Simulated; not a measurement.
# LiTi: from a guess to a relaxed structure, part 2 of 2

Aim: relax a trial structure of LiTi and see where it ends.

DFT PBE, scalar-relativistic, plane waves, PAW. The steps go on from the part before.

## (4) Full relaxation

The end of the coarse run is the new start.

The input, input.yaml:

```yaml
crystal:
  lattice:
    - [3.6556076787, 0.0, 0.0]
    - [0.0, 3.6556076787, 0.0]
    - [0.0, 0.0, 23.8]
  atoms:
    - { symbol: Li, position: [0.0, 0.0, 0.2941176471] }
    - { symbol: Ti, position: [0.5, 0.5, 0.2941176471] }
  periodic: [true, true, false]
basis:
  ecutwfc: 420
kpoints:
  mp_grid: { grid: [16, 16, 1] }
hamiltonian:
  xc: pbe
scf:
  occupations: { method: gaussian, width: 0.1 }
output:
  forces: true
  stress: true
  eigenvalues: true
  write_density: true
  write_potential: true
  elf: true
  volumetric_format: npy
relax:
  adjacent_minimum: "off"
  f_tol: 0.01
  max_steps: 80
  cell: { stress_2d_tol: 0.02 }
```

Command:

```console
$ dft run input.yaml --threads 1 --pin off --max-ram 2048MiB --backend cpu --events-out ev --progress --plain --runs-dir out
```

Output:

```text
Warning: RAYON_NUM_THREADS=1 ignored (pool sized by the plan → 1); use --threads N
Engine: dft, x86_64-unknown-linux-gnu
Pseudopotentials: kind: paw
Pseudopotential: Li, paw, valence charge 3, recommended cutoff 420 eV (normal), Li.paw
Pseudopotential: Ti, paw, valence charge 12, recommended cutoff 420 eV (normal), Ti.paw
Functional definition: PBE
  parameter kappa = 0.804
  parameter beta = 0.06672455060314922
  exchange = pbe_x(kappa = kappa, mu = beta*pi^2/3)
  correlation = pbe_c(beta = beta)
Crystal: 2 atoms, lattice volume = 318.051 Å³
Basis set: ecut = 420 eV, 6223 PW (Γ), exchange–correlation on 50×50×320 points (8 copies of the dense FFT grid, shifted against one another)
Bands: 12, of which v1, the nominal top of the filled ones, is band 8 counted from 1 (7 counted from 0)
Symmetry: 16 space group operations
Space group: P4/mmm (ITA 123), of the structure as read, at distance tolerance 6.8e-5 Å
k-points: 45 of 256
Non-local potential: Li, projectors of the file, l = 0: 3, l = 1: 2, l = 2: 1
Non-local potential: Ti, projectors of the file, l = 0: 3, l = 1: 2, l = 2: 3, l = 3: 1
PAW form: soft (Blöchl's): semilocal exchange-correlation on the pseudo side does not see the compensation charge
PAW one-centre angular grid: Li, 110 points (default); XC on 64 Gauss nodes
PAW one-centre angular grid: Ti, 590 points (default); XC on 64 Gauss nodes
Initial density: superposition of atomic densities (neutral atoms: chi_scale 0, normalization atom), corrected by the library's trained network
Initial wavefunctions: pseudopotential atomic-orbital guess
Functional: x = pbe(κ = 0.804, μ = 0.2195149727645171), c = pbe(β = 0.06672455060314922)
SCF iter   1: F=—  HF=-2700.003393 eV  |F-HF|=—  |Δ(HF+E_count)|=         —  Δρ=4.22e-3  dr2=8.39e-2  ethr=1.77e-3  ⟨swp⟩=8.3  Hψ=3940  notcnv=0
preconditioner: auto → LDOS  [metal: Δε(μ)=0.010 eV  Ē_g=1.623 eV  σ=0.100 eV  W_gap=0.06  n_scr=12 (ndim 8)  ℏωp=4.7 eV  f_vac=0.770  D(μ)=8.40/eV (n_scr^D=60)  β→1.0]
SCF iter   2: F=—  HF=-2699.989630 eV  |F-HF|=—  |Δ(HF+E_count)|=   1.38e-2  Δρ=1.70e-3  dr2=1.04e-2  ethr=5.60e-4  ⟨swp⟩=2.4  Hψ=1168  notcnv=0
SCF iter   3: F=—  HF=-2699.992600 eV  |F-HF|=—  |Δ(HF+E_count)|=   2.97e-3  Δρ=1.64e-3  dr2=1.14e-2  ethr=6.93e-5  ⟨swp⟩=2.6  Hψ=1016  notcnv=0
SCF iter   4: F=—  HF=-2699.990987 eV  |F-HF|=—  |Δ(HF+E_count)|=   1.61e-3  Δρ=8.22e-4  dr2=3.38e-3  ethr=6.93e-5  ⟨swp⟩=1.1  Hψ=545  notcnv=0
SCF iter   5: F=—  HF=-2699.991067 eV  |F-HF|=—  |Δ(HF+E_count)|=   7.97e-5  Δρ=4.18e-4  dr2=5.54e-4  ethr=2.25e-5  ⟨swp⟩=2.0  Hψ=627  notcnv=0
SCF iter   6: F=—  HF=-2699.991088 eV  |F-HF|=—  |Δ(HF+E_count)|=   2.15e-5  Δρ=2.23e-4  dr2=2.86e-4  ethr=3.69e-6  ⟨swp⟩=2.2  Hψ=679  notcnv=0
SCF iter   7: F=—  HF=-2699.991064 eV  |F-HF|=—  |Δ(HF+E_count)|=   2.44e-5  Δρ=6.85e-5  dr2=3.00e-5  ethr=1.91e-6  ⟨swp⟩=1.8  Hψ=648  notcnv=0
SCF iter   8: F=—  HF=-2699.991057 eV  |F-HF|=—  |Δ(HF+E_count)|=   6.62e-6  Δρ=7.21e-6  dr2=5.01e-7  ethr=2.00e-7  ⟨swp⟩=2.1  Hψ=696  notcnv=0
SCF iter   9: F=-2699.991058 eV  HF=-2699.991058 eV  |F-HF|=1.69e-8  |Δ(HF+E_count)|=   2.88e-7  Δρ=2.46e-6  dr2=5.38e-8  ethr=6.67e-10  ⟨swp⟩=15.8  Hψ=4622  notcnv=0
SCF 1 converged in 9 iterations: F = -2699.991058 eV  dr2 = 5.38e-8
relax step   1: F+E_penalty+E_count = -2699.99105756 eV  Δ(F+E_penalty+E_count) = +0.000e0 eV  max|allowed force component| = 2.712e-31 eV/Å  Δτ_max = 0.0000 Å  P = -0.105 N/m  Ω = 318.051 Å³  fix = [c, alpha, beta]  reactions: c +0.000 N/m  (9 SCF iters, dr2 threshold 1.00e-7 eV, accepted)
Crystal: 2 atoms, lattice volume = 317.200 Å³
Basis set: ecut = 420 eV, 6215 PW (Γ), exchange–correlation on 50×50×320 points (8 copies of the dense FFT grid, shifted against one another)
Initial density: handed on by an earlier stage of this run
Initial wavefunctions: those handed on with the density
iter 1 solved again at ethr=1.07e-7 eV; its pass at ethr=3.10e-3 eV (dr2=1.60e-5 eV) is discarded
SCF iter   1: F=—  HF=-2699.991222 eV  |F-HF|=—  |Δ(HF+E_count)|=         —  Δρ=7.85e-5  dr2=2.67e-5  ethr=1.07e-7  ⟨swp⟩=3.1  Hψ=4305  notcnv=0
preconditioner: auto → LDOS  [metal: Δε(μ)=0.006 eV  Ē_g=1.672 eV  σ=0.100 eV  W_gap=0.04  n_scr=12 (ndim 8)  ℏωp=4.7 eV  f_vac=0.766  D(μ)=8.48/eV (n_scr^D=60)  β→1.0]
SCF iter   2: F=—  HF=-2699.991261 eV  |F-HF|=—  |Δ(HF+E_count)|=   3.84e-5  Δρ=7.76e-5  dr2=1.01e-5  ethr=1.07e-7  ⟨swp⟩=2.8  Hψ=882  notcnv=0
SCF iter   3: F=—  HF=-2699.991260 eV  |F-HF|=—  |Δ(HF+E_count)|=   6.55e-7  Δρ=1.35e-5  dr2=1.22e-6  ethr=6.72e-8  ⟨swp⟩=2.8  Hψ=879  notcnv=0
SCF iter   4: F=—  HF=-2699.991260 eV  |F-HF|=—  |Δ(HF+E_count)|=   6.21e-8  Δρ=8.08e-6  dr2=3.71e-7  ethr=8.16e-9  ⟨swp⟩=1.6  Hψ=579  notcnv=0
SCF iter   5: F=—  HF=-2699.991260 eV  |F-HF|=—  |Δ(HF+E_count)|=   5.07e-8  Δρ=3.75e-6  dr2=9.28e-8  ethr=2.47e-9  ⟨swp⟩=1.9  Hψ=591  notcnv=0
SCF iter   6: F=—  HF=-2699.991260 eV  |F-HF|=—  |Δ(HF+E_count)|=   5.45e-8  Δρ=3.63e-6  dr2=6.46e-8  ethr=1.82e-10  ⟨swp⟩=11.8  Hψ=4005  notcnv=0
SCF iter   7: F=-2699.991260 eV  HF=-2699.991260 eV  |F-HF|=7.76e-10  |Δ(HF+E_count)|=   3.19e-9  Δρ=9.84e-7  dr2=5.95e-9  ethr=1.82e-10  ⟨swp⟩=8.5  Hψ=3224  notcnv=0
SCF 2 converged in 7 iterations: F = -2699.991260 eV  dr2 = 5.95e-9
relax step   2: F+E_penalty+E_count = -2699.99126029 eV  Δ(F+E_penalty+E_count) = -2.027e-4 eV  max|allowed force component| = 1.775e-30 eV/Å  Δτ_max = 0.0000 Å  P = -0.074 N/m  Ω = 317.200 Å³  energy of the carried Pulay correction = +3.643e-6 eV  fix = [c, alpha, beta]  reactions: c +0.000 N/m  (7 SCF iters, dr2 threshold 2.73e-8 eV, accepted)
Crystal: 2 atoms, lattice volume = 315.163 Å³
Basis set: ecut = 420 eV, 6095 PW (Γ), exchange–correlation on 50×50×320 points (8 copies of the dense FFT grid, shifted against one another)
iter 1 solved again at ethr=6.40e-7 eV; its pass at ethr=3.10e-3 eV (dr2=9.60e-5 eV) is discarded
SCF iter   1: F=—  HF=-2699.991501 eV  |F-HF|=—  |Δ(HF+E_count)|=         —  Δρ=1.83e-4  dr2=1.51e-4  ethr=6.40e-7  ⟨swp⟩=3.1  Hψ=4275  notcnv=0
preconditioner: auto → LDOS  [metal: Δε(μ)=0.012 eV  Ē_g=1.686 eV  σ=0.100 eV  W_gap=0.07  n_scr=12 (ndim 8)  ℏωp=4.7 eV  f_vac=0.766  D(μ)=8.35/eV (n_scr^D=60)  β→1.0]
SCF iter   2: F=—  HF=-2699.991478 eV  |F-HF|=—  |Δ(HF+E_count)|=   2.29e-5  Δρ=1.79e-4  dr2=5.24e-5  ethr=6.40e-7  ⟨swp⟩=3.0  Hψ=915  notcnv=0
SCF iter   3: F=—  HF=-2699.991523 eV  |F-HF|=—  |Δ(HF+E_count)|=   4.44e-5  Δρ=3.38e-5  dr2=7.76e-6  ethr=3.49e-7  ⟨swp⟩=2.8  Hψ=881  notcnv=0
SCF iter   4: F=—  HF=-2699.991464 eV  |F-HF|=—  |Δ(HF+E_count)|=   5.88e-5  Δρ=1.97e-5  dr2=2.23e-6  ethr=5.17e-8  ⟨swp⟩=1.7  Hψ=585  notcnv=0
SCF iter   5: F=—  HF=-2699.991464 eV  |F-HF|=—  |Δ(HF+E_count)|=   2.48e-7  Δρ=8.90e-6  dr2=5.22e-7  ethr=1.48e-8  ⟨swp⟩=1.8  Hψ=589  notcnv=0
SCF iter   6: F=—  HF=-2699.991464 eV  |F-HF|=—  |Δ(HF+E_count)|=   1.84e-7  Δρ=9.20e-6  dr2=4.11e-7  ethr=3.48e-9  ⟨swp⟩=2.1  Hψ=645  notcnv=0
SCF iter   7: F=—  HF=-2699.991464 eV  |F-HF|=—  |Δ(HF+E_count)|=   3.52e-8  Δρ=2.14e-6  dr2=2.79e-8  ethr=2.74e-9  ⟨swp⟩=1.9  Hψ=637  notcnv=0
SCF iter   8: F=-2699.991464 eV  HF=-2699.991464 eV  |F-HF|=2.34e-9  |Δ(HF+E_count)|=   1.32e-8  Δρ=9.55e-7  dr2=4.27e-9  ethr=9.10e-11  ⟨swp⟩=12.7  Hψ=4011  notcnv=0
SCF 3 converged in 8 iterations: F = -2699.991464 eV  dr2 = 4.27e-9
relax step   3: F+E_penalty+E_count = -2699.99146400 eV  Δ(F+E_penalty+E_count) = -2.037e-4 eV  max|allowed force component| = 9.269e-30 eV/Å  Δτ_max = 0.0000 Å  P = +0.001 N/m  Ω = 315.163 Å³  energy of the carried Pulay correction = +1.240e-5 eV  fix = [c, alpha, beta]  reactions: c +0.000 N/m  (8 SCF iters, dr2 threshold 1.36e-8 eV, accepted)
Initial wavefunctions: pseudopotential atomic-orbital guess (no wavefunctions were taken with the density)
iter 1 solved again at ethr=1.17e-5 eV; its pass at ethr=3.10e-3 eV (dr2=1.75e-3 eV) is discarded
SCF iter   1: F=—  HF=-2699.991449 eV  |F-HF|=—  |Δ(HF+E_count)|=         —  Δρ=6.89e-6  dr2=5.68e-8  ethr=1.17e-5  ⟨swp⟩=3.7  Hψ=5558  notcnv=0
eigensolver tolerance schedule: the retry pair's looser diagonalisation over-reported the residual by 30778.75 of it (diagonalisation noise at an unbounded share of the residual, at the tolerance the schedule requests for it); recorded, not acted on — ethr = c·dr2/N_el stays at c = 1.0e-1
preconditioner: auto → LDOS  [metal: Δε(μ)=0.015 eV  Ē_g=1.684 eV  σ=0.100 eV  W_gap=0.08  n_scr=12 (ndim 8)  ℏωp=4.7 eV  f_vac=0.766  D(μ)=8.34/eV (n_scr^D=60)  β→1.0]
SCF iter   2: F=—  HF=-2699.991452 eV  |F-HF|=—  |Δ(HF+E_count)|=   3.18e-6  Δρ=1.19e-5  dr2=3.11e-7  ethr=3.79e-10  ⟨swp⟩=5.2  Hψ=1538  notcnv=0
SCF iter   3: F=—  HF=-2699.991452 eV  |F-HF|=—  |Δ(HF+E_count)|=   6.67e-8  Δρ=4.64e-6  dr2=3.70e-8  ethr=3.79e-10  ⟨swp⟩=2.4  Hψ=900  notcnv=0
SCF iter   4: F=—  HF=-2699.991452 eV  |F-HF|=—  |Δ(HF+E_count)|=   6.91e-9  Δρ=2.28e-6  dr2=9.12e-9  ethr=2.46e-10  ⟨swp⟩=2.4  Hψ=854  notcnv=0
SCF iter   5: F=—  HF=-2699.991452 eV  |F-HF|=—  |Δ(HF+E_count)|=   1.94e-9  Δρ=1.85e-7  dr2=1.26e-10  ethr=6.08e-11  ⟨swp⟩=2.2  Hψ=921  notcnv=0
SCF iter   6: F=—  HF=-2699.991452 eV  |F-HF|=—  |Δ(HF+E_count)|=  3.80e-10  Δρ=6.43e-7  dr2=5.85e-10  ethr=1.00e-12  ⟨swp⟩=3.0  Hψ=998  notcnv=0
SCF iter   7: F=—  HF=-2699.991452 eV  |F-HF|=—  |Δ(HF+E_count)|=  1.55e-11  Δρ=1.17e-7  dr2=4.33e-11  ethr=1.00e-12  ⟨swp⟩=2.4  Hψ=951  notcnv=0
SCF iter   8: F=—  HF=-2699.991452 eV  |F-HF|=—  |Δ(HF+E_count)|=  3.27e-10  Δρ=1.22e-7  dr2=3.13e-11  ethr=1.00e-12  ⟨swp⟩=1.8  Hψ=607  notcnv=0
SCF iter   9: F=-2699.991452 eV  HF=-2699.991452 eV  |F-HF|=1.27e-11  |Δ(HF+E_count)|=  3.82e-10  Δρ=3.94e-8  dr2=2.31e-12  ethr=1.00e-12  ⟨swp⟩=9.3  Hψ=3736  notcnv=0
SCF 4 converged in 9 iterations: F = -2699.991452 eV  dr2 = 2.31e-12
relax step   4: F+E_penalty+E_count = -2699.99145166 eV  Δ(F+E_penalty+E_count) = +1.234e-5 eV  max|allowed force component| = 1.065e-29 eV/Å  Δτ_max = 0.0000 Å  P = +0.001 N/m  Ω = 315.163 Å³  fix = [c, alpha, beta]  reactions: c +0.000 N/m  stress off target by 1.48e-3 N/m on what of the cell is left free  SCF on the basis re-selected at this cell (its energy is not comparable with the rows above)  (9 SCF iters)
basis re-selected at this cell: Δ(F+E_penalty+E_count) = +1.234e-5 eV, ΔP = +0.000 N/m vs the last step (what re-selecting the basis moved, of the pressure what is left beyond the Pulay correction that the steps carried, after the strain that the cell walked since its last selection, with what the two solves' SCF thresholds leave and, on support functions, any second-order correction that the steps lacked; it is no measure of the basis error at this ecutwfc). This SCF's stress stands 1.48e-3 N/m from its target on what of the cell is left free (relax.cell.stress_2d_tol is 2.00e-2 N/m) and its largest allowed force component is 1.06e-29 eV/Å (relax.f_tol is 1.00e-2 eV/Å): within both
SCF converged after 9 iterations
Free energy (F): -2699.991452 eV
Harris-Foulkes:  -2699.991452 eV  (|F-HF|=1.27e-11)
Internal energy: -2699.949744 eV  (E = F + TS)
E sigma→0 (E₀):  -2699.970598 eV
Entropy (-TS):   -0.041708 eV (-20.854 meV/atom)
Fermi energy:    -4.112077 eV
--- Per-component energies (eV) ---
  E_band       = -473.899233
  E_kinetic    = 290.806729
  E_local      = -9488.647367  (includes V_loc(G=0)·N_el)
  E_nonlocal   = -20.981645
  E_hartree    = 4530.091303
  E_xc         = -104.018515
  E_vxc        = -130.099344  (∫ρ·V_xc dr)
  E_paw        = -1069.827032  (= ΣΔE_a)
  E_vpaw       = -185.160293  (= ΣTr[D̂ρ^β])
  E_aug_tail   = 0.000150  (compensation charges beyond the density's cutoff)
  E_ewald      = 3162.626634
  E_smearing   = -0.041708  (= −TS)
  E_closure    = -0.000000  (closes the sum)
  Σ components = -2699.991452   (vs F -2699.991452, Δ=0.00e0)
--- Forces (eV/Å), atoms counted from 1 ---
  atom   1  Li     0.00000000     0.00000000     0.00000000
  atom   2  Ti     0.00000000     0.00000000     0.00000000
  max |Σ_I F_I| component: 2.29e-29 eV/Å
--- 2D stress c σ (N/m, compression-positive) ---
        0.001476       0.000000       0.000000
        0.000000       0.001476       0.000000
        0.000000       0.000000       0.000000
  P = ½ c Tr σ = 0.0015 N/m
--- Band table (eV; the first three rows and the last of 45) ---
  k-point 0: bands = ["-61.4620", "-50.0205", "-38.0436", "-37.5640", "-37.5640", "-7.2440", "-4.4206", "-3.9589", "-3.8325", "-3.2298", "-3.2298", "-2.8703"]
  k-point 1: bands = ["-61.4619", "-50.0205", "-38.0435", "-37.5653", "-37.5639", "-7.2038", "-4.4145", "-3.9955", "-3.8214", "-3.2264", "-3.1662", "-2.9178"]
  k-point 2: bands = ["-61.4617", "-50.0206", "-38.0432", "-37.5687", "-37.5635", "-7.0861", "-4.3974", "-4.0823", "-3.7877", "-3.2166", "-3.0453", "-2.9956"]
  k-point 44: bands = ["-61.4575", "-50.0195", "-38.0378", "-37.5970", "-37.5970", "-4.4668", "-3.9560", "-3.9560", "-3.2872", "-3.1582", "-3.1582", "-2.3154"]
--- Relaxed structure (3 steps of the walk, 3 accepted, 1 SCFs on fresh bases) ---
  F+E_penalty+E_count = -2699.99145166 eV   max|allowed force component| = 1.065e-29 eV/Å   (the final SCF, on the basis selected at the relaxed cell)
  cell:  # Å, volume = 315.1632 Å³
    - [3.6389766613158776, 0.0, 0.0]
    - [0.0, 3.6389766613158776, 0.0]
    - [0.0, 0.0, 23.8]
  atoms:
    - { symbol: Li, position: [-4.11595800776913e-37, 4.791605758495753e-47, 0.2941176471] }
    - { symbol: Ti, position: [0.5, 0.5, 0.2941176471] }
```

It took 32 s on 1 thread of Intel Xeon 6975P-C (Granite Rapids), shared host; peak memory 0.6 GiB.

Relaxation path:

```tsv
step	energy from step 1 (eV/cell)	largest force component (eV/Å)	area (Å²)
1	0.0000	0.0000	13.363
2	-0.0002	0.0000	13.328
3	-0.0004	0.0000	13.242
4	-0.0004	0.0000	13.242
```

Step 1 is the start. The plane-wave basis is chosen anew at step 4, where the geometry repeats and the energy can jump.

```tsv
	before	after
a (Å)	3.656	3.639
b (Å)	3.656	3.639
γ (°)	90.0	90.0
area (Å²/atom)	6.68	6.62
thickness between outermost nuclei (Å)	0.00	0.00
shortest distance (Å)	2.585	2.573
layer group	p4/mmm (No. 61)	p4/mmm (No. 61)
```

Density in a lattice plane of the grid's cell (edges 3.64 and 3.64 Å, at 0.294 of the third edge), which holds Li and Ti.

Values in e/Å³, 12 rows by 12 columns:
```
 4.57  2.09  0.20  0.11  0.13  0.15  0.15  0.15  0.13  0.11  0.20  2.09
 0.41  0.20  0.11  0.12  0.15  0.19  0.22  0.19  0.15  0.12  0.11  0.20
 0.11  0.11  0.12  0.15  0.25  0.48  0.64  0.48  0.25  0.15  0.12  0.11
 0.12  0.13  0.15  0.25  0.81  2.43  3.51  2.43  0.81  0.25  0.15  0.13
 0.14  0.15  0.19  0.48  2.43  6.63  8.51  6.63  2.43  0.48  0.19  0.15
 0.14  0.15  0.22  0.64  3.51  8.51 10.08  8.51  3.51  0.64  0.22  0.15
 0.14  0.15  0.19  0.48  2.43  6.63  8.51  6.63  2.43  0.48  0.19  0.15
 0.12  0.13  0.15  0.25  0.81  2.43  3.51  2.43  0.81  0.25  0.15  0.13
 0.11  0.11  0.12  0.15  0.25  0.48  0.64  0.48  0.25  0.15  0.12  0.11
 0.41  0.20  0.11  0.12  0.15  0.19  0.22  0.19  0.15  0.12  0.11  0.20
 4.57  2.09  0.20  0.11  0.13  0.15  0.15  0.15  0.13  0.11  0.20  2.09
 9.47  4.57  0.41  0.11  0.12  0.14  0.14  0.14  0.12  0.11  0.41  4.57
```
Columns run along the first of these edges and rows up along the second, over one cell in 12 and 12 even steps from the bottom left corner. Atoms in the plane (fractional): Li at (1.00, 0.00), Ti at (0.50, 0.50).

ELF in the same plane.

Ten even steps from '0' (0.02) to '9' (0.99):
```
998400135666666653100489
874100134555555543100147
211000122223332222100011
000001111111211111110000
111111101123332110111111
443321011245554211012334
665321113455655431112356
765421234554345543212456
765421245531113554212456
765421356520002565312456
765421245531113554212456
765421234554345543212456
665321113455655431112356
443321011245554211012334
111111101123332110111111
000001111111211111110000
211000122223332222100011
874100134555555543100147
998400135666666653100489
998510135777777753101589
```
Columns run along the first of these edges and rows up along the second, over one cell in 24 and 20 even steps from the bottom left corner. Atoms in the plane (fractional): Li at (1.00, 0.00), Ti at (0.50, 0.50).

Both are smooth fields of the valence electrons: close to the nuclei they are not physical.

Maxima of ELF outside the ion cores: 0.74 between the atoms, 1.8 Å from Li.

## (5) Changed: ecutwfc 550 eV, accuracy high

The input, input.yaml:

```yaml
crystal:
  lattice:
    - [3.6389766613, 0.0, 0.0]
    - [0.0, 3.6389766613, 0.0]
    - [0.0, 0.0, 23.8]
  atoms:
    - { symbol: Li, position: [0.0, 0.0, 0.2941176471] }
    - { symbol: Ti, position: [0.5, 0.5, 0.2941176471] }
  periodic: [true, true, false]
basis:
  ecutwfc: "550 eV"
kpoints:
  mp_grid: { grid: [16, 16, 1] }
hamiltonian:
  xc: pbe
scf:
  occupations: { method: gaussian, width: 0.1 }
output:
  forces: true
  eigenvalues: true
  stress: true
accuracy: high
```

Command:

```console
$ dft run input.yaml --threads 1 --pin off --max-ram 2048MiB --backend cpu --events-out ev --progress --plain --runs-dir out
```

Output, shortened:

```text
Warning: RAYON_NUM_THREADS=1 ignored (pool sized by the plan → 1); use --threads N
[...]
Pseudopotentials: kind: paw
Pseudopotential: Li, paw, valence charge 3, recommended cutoff 420 eV (normal), Li.paw
Pseudopotential: Ti, paw, valence charge 12, recommended cutoff 420 eV (normal), Ti.paw
Functional definition: PBE
[...]
Crystal: 2 atoms, lattice volume = 315.163 Å³
[...]
  atom   1  Li     0.00000000     0.00000000     0.00000000
  atom   2  Ti     0.00000000     0.00000000     0.00000000
[...]
--- 2D stress c σ (N/m, compression-positive) ---
        0.001236       0.000000       0.000000
        0.000000       0.001236       0.000000
        0.000000       0.000000       0.000000
  P = ½ c Tr σ = 0.0012 N/m
--- Band table (eV; the first three rows and the last of 45) ---
  k-point 0: bands = ["-61.4626", "-50.0209", "-38.0438", "-37.5645", "-37.5645", "-7.2440", "-4.4205", "-3.9589", "-3.8321", "-3.2298", "-3.2298", "-2.8704"]
[...]
```

Run time: 12 s. Hardware: 1 thread of Intel Xeon 6975P-C (Granite Rapids), shared host; peak memory 0.74 GiB.

```tsv
run	ending	energy change	gap (eV)	force (eV/Å)	cycles	time
step 4	converged	0	0.00	0.00	-	32 s
variant	converged	-0.6 meV/atom	0.00	0.00	12	12 s
```

Changing the cutoff and accuracy level moves the energy by -0.6 meV/atom.

## (6) Results

The summary covers parts 1 to 2. Changes of volume or cell count from the first structure of part 1.

| quantity | value |
| --- | --- |
| symmetry at the end (tolerance 0.05 Å) | layer group p4/mmm (No. 61) |
| relaxed cell | a = 3.639 Å, b = 3.639 Å, γ = 90.0° |
| area | 6.62 Å²/atom |
| thickness between outermost nuclei | 0.00 Å |
| energy over the elements | +2.19 eV/atom |
| gap on the mesh | none (metal) |

The layer group p4/mmm (No. 61) is kept, and the area per atom grows by 38.8 % from the first guess. With a positive formation energy it can't be a ground state. No finished test with a distortion of lower symmetry is shown, so the end may be a saddle point. The last relaxation has no spin, and with this many d or unpaired electrons a magnetic state may lie lower.
